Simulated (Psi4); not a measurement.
# CF2NSi (SMILES N#C[Si](F)F), step by step

Wanted: a structure relaxation (UB3LYP-D4/6-311G**), then the harmonic vibrations of CF2NSi. 

Program for the calculation: Psi4 1.11.

## Step 1: The molecule

CF2NSi has 5 atoms, charge 0, and is taken as a doublet. As SMILES, `N#C[Si](F)F`. Geometry: relaxed at PBE0-D4/def2-TZVP. The run starts from this shape.

Bond lengths: N1–C2 1.152 Å, C2–Si3 1.842 Å, Si3–F4 1.580 Å, Si3–F5 1.580 Å. Angles: N1–C2–Si3 172.4°, C2–Si3–F4 107.6°, C2–Si3–F5 107.6°, F4–Si3–F5 108.8°.

## Step 2: A geometry optimisation at UB3LYP-D4/6-311G(d,p) (density fitting) (run 1)

Contents of calc.in:

```
memory 1600 mb

molecule system {
  0 2
  N      1.426100    -1.103800     1.364300
  C      0.743000    -0.566400     0.607500
  Si    -0.192800     0.214100    -0.773500
  F     -1.655600    -0.382400    -0.757500
  F     -0.270900     1.764900    -0.482300
}

set {
  basis 6-311G**
  reference uks
  geom_maxiter 60
}

result, w = optimize('b3lyp-d4', return_wfn=True)
print_variables()
```

Launch:

```
$ psi4 calc.in calc.out -n 1
```

calc.out:

```text
Psi4 1.11 release

gradient() will perform analytic gradient computation.

   => Loading Basis Set <=

    Name: 6-311G**
    Role: ORBITAL
    Keyword: BASIS

   => B3LYP-D4(BJ,EEQ)ATM: Empirical Dispersion <=

        a1 =       0.408680
        a2 =       4.538071
       alp =      16.000000
        s6 =       1.000000
        s8 =       2.029294
        s9 =       1.000000
        ga =       3.000000
        gc =       2.000000
        wf =       6.000000

         ---------------------------------------------------------
                                   SCF
                              UKS Reference
                        1 Threads,   1525 MiB Core
         ---------------------------------------------------------

  ==> Geometry <==

    Molecular point group: c1
    Full point group: C1

    Geometry (in Angstrom), charge = 0, multiplicity = 2:

[... 156 lines left out ...]
   @DF-UKS iter   8:  -582.19659149546942   -4.01187e-06   1.59011e-05 DIIS
[... 76 lines left out ...]
    DFT Exchange-Correlation Energy =     -43.8228631054162037
[... 299 lines left out ...]
   @DF-UKS iter   6:  -582.19735949846984   -2.83565e-08   3.68180e-07 DIIS
[... 60 lines left out ...]
 Dipole X            :         -1.6443024            1.5526307           -0.0916717
[... 214 lines left out ...]
  Energy and wave function converged.
[... 150 lines left out ...]
	Measures of convergence in internal coordinates in au.
[... 161 lines left out ...]
    Final Occupation by Irrep:
[... 189 lines left out ...]
  "SCF TOTAL ENERGY"                                 =>    -582.197436151615
[... 5 lines left out ...]
  Array Variable Map:
  ----------------------------------------------------------------------------
  "-D GRADIENT"                                      =>       0.000242872666 ... -0.000073027719 5 by 3
  "B3LYP-D4(BJ,EEQ)ATM DISPERSION CORRECTION GRADIENT" =>       0.000242872666 ... -0.000073027719 5 by 3
  "CURRENT DIPOLE"                                   =>      -0.071452673740 ... -0.924151642540 1 by 3
  "CURRENT GRADIENT"                                 =>       0.000017112111 ... 0.000041268450 5 by 3
  "DFT TOTAL GRADIENT"                               =>       0.000017112111 ... 0.000041268450 5 by 3
  "DISPERSION CORRECTION GRADIENT"                   =>       0.000242872666 ... -0.000073027719 5 by 3
  "SCF DIPOLE"                                       =>      -0.071452673740 ... -0.924151642540 1 by 3
  "SCF TOTAL ENERGIES"                               =>    -582.197118758358 ... -582.197436151615 1 by 9
  "SCF TOTAL GRADIENT"                               =>       0.000017112111 ... 0.000041268450 5 by 3

    Psi4 run time: 0:00:18.58

[set-up sections that repeat, and orbital energies of the middle runs, are left out above]
```

On the terminal:

```text
Optimizer: Optimization complete!
```

Run time: 20 s. Hardware: 1 thread of Intel Xeon 6975P-C (Granite Rapids), shared host; peak memory 0.49 GiB.

Step by step:

```
step  energy from the first frame kept (eV)  largest force (eV/Å)
   0                                 0.0000                1.0468
   1                                -0.0209                0.3335
   2                                -0.0229                0.0327
   3                                -0.0229                0.0060
```

After the run. Bond lengths: N1–C2 1.156 Å, C2–Si3 1.846 Å, Si3–F4 1.604 Å, Si3–F5 1.604 Å. Angles: N1–C2–Si3 172.2°, C2–Si3–F4 107.3°, C2–Si3–F5 107.3°, F4–Si3–F5 108.4°.

## Step 3: The harmonic vibrations at UB3LYP-D4/6-311G(d,p) (density fitting) (run 2)

Contents of calc.py:

```python
import psi4

psi4.set_memory('1600 MB')
psi4.set_num_threads(1)
psi4.core.set_output_file('output.dat', False)

m = psi4.geometry("""
0 2
N      1.428799    -1.106438     1.371411
C      0.745420    -0.568221     0.609673
Si    -0.185027     0.210091    -0.781409
F     -1.672014    -0.391720    -0.756769
F     -0.269450     1.783218    -0.477997
symmetry c1
""")

psi4.set_options({
    'basis': '6-311G**',
    'reference': 'uks',
    't': 298.15,
    'rotational_symmetry_number': 1,
})

e, wfn = psi4.frequencies('b3lyp-d4', return_wfn=True)
print(f'b3lyp-d4 energy: {e:.10f} Eh')
print('wavenumbers / cm^-1:', wfn.frequencies().np.round(1))
```

Launch:

```
$ python calc.py
```

output.dat:

```text
Psi4 1.11 release

gradient() will perform analytic gradient computation.

   => Loading Basis Set <=

    Name: 6-311G**
    Role: ORBITAL
    Keyword: BASIS

   => B3LYP-D4(BJ,EEQ)ATM: Empirical Dispersion <=

        a1 =       0.408680
        a2 =       4.538071
       alp =      16.000000
        s6 =       1.000000
        s8 =       2.029294
        s9 =       1.000000
        ga =       3.000000
        gc =       2.000000
        wf =       6.000000

         ---------------------------------------------------------
                                   SCF
                              UKS Reference
                        1 Threads,   1525 MiB Core
         ---------------------------------------------------------

  ==> Geometry <==

    Molecular point group: c1
    Full point group: C1

    Geometry (in Bohr), charge = 0, multiplicity = 2:

[... 628 lines left out ...]
    Weights Tolerance      =       1.00E-15
[... 677 lines left out ...]
   @DF-UKS iter   8:  -582.19743430334233   -1.55563e-06   1.60339e-05 DIIS
[... 633 lines left out ...]
   @S^2 Observed:                7.514407230E-01
[... 651 lines left out ...]
    Total Energy =                       -582.1974355224688225
[... 785 lines left out ...]
   @DF-UKS iter   5:  -582.19699799090699   -9.85362e-03   3.33097e-04 ADIIS/DIIS
[... 657 lines left out ...]
   @DF-UKS iter  15:  -582.19743616737708   -3.02407e-11   1.78345e-08 DIIS
[... 643 lines left out ...]
    Two-Electron Energy =                 462.3070427153608080
[... 830 lines left out ...]
    Translational S                         39.469 [cal/(mol K)]      165.137 [J/(mol K)]       0.06289737 [mEh/K] (mol. weight = 91.9768 [u], P = 101325.00 [Pa])
[... 49 lines left out ...]
  Gibbs free energy, G = H - T * S
    Electronic contrib to G beyond E_e      -0.411 [kcal/mol]       -1.718 [kJ/mol]      -0.00065446 [Eh]
    Translational contrib to G             -10.286 [kcal/mol]      -43.038 [kJ/mol]      -0.01639239 [Eh]
    Rotational contrib to G                 -6.959 [kcal/mol]      -29.114 [kJ/mol]      -0.01108908 [Eh]
    Vibrational contrib to G                 7.476 [kcal/mol]       31.278 [kJ/mol]       0.01191323 [Eh]
  Correction G                             -10.180 [kcal/mol]      -42.593 [kJ/mol]      -0.01622270 [Eh]
  Total G, Gibbs energy at  298.15 [K]                                                 -582.21365885 [Eh]
  *** Absolute Gibbs energy, not a free energy of formation ***

[set-up sections that repeat, and orbital energies of the middle runs, are left out above]
```

Standard output:

```text
Warning: used thermodynamics relations inappropriate for low-frequency modes: ['130.9549' '187.4105' '277.1500' '352.4850' '409.4361' '604.3294']
b3lyp-d4 energy: -582.1974361517 Eh
wavenumbers / cm^-1: [ 131.   187.4  277.1  352.5  409.4  604.3  863.1  943.3 2296.1]
```

Wall time 2.4 min (1 thread of Intel Xeon 6975P-C (Granite Rapids), shared host); peak memory 0.51 GiB.

## Step 4: What came out

```
                                                                            quantity             value
                                  run 1, UB3LYP-D4/6-311G**: total energy at the end     -582.19744 Eh
                                            run 1, UB3LYP-D4/6-311G**: dipole moment            2.39 D
                       run 1, UB3LYP-D4/6-311G**: HOMO energy (highest over α and β)          -7.83 eV
                        run 1, UB3LYP-D4/6-311G**: LUMO energy (lowest over α and β)          -4.41 eV
                                        run 1, UB3LYP-D4/6-311G**: dispersion energy     -16.59 kJ/mol
                                                     run 1, UB3LYP-D4/6-311G**: ⟨S²⟩             0.751
                               run 2, UB3LYP-D4/6-311G**: lowest harmonic wavenumber          131 cm⁻¹
                              run 2, UB3LYP-D4/6-311G**: highest harmonic wavenumber         2296 cm⁻¹
                                        run 2, UB3LYP-D4/6-311G**: zero-point energy       36.3 kJ/mol
run 2, UB3LYP-D4/6-311G**: ideal-gas entropy at 298.15 K (symmetry number 1 as used)  76.7 cal/(mol K)
```

In words: The optimisation (run 1, UB3LYP-D4/6-311G**) took 4 steps and changed the energy by -0.023 eV. All 9 modes are real, so the shape is a minimum at this level.
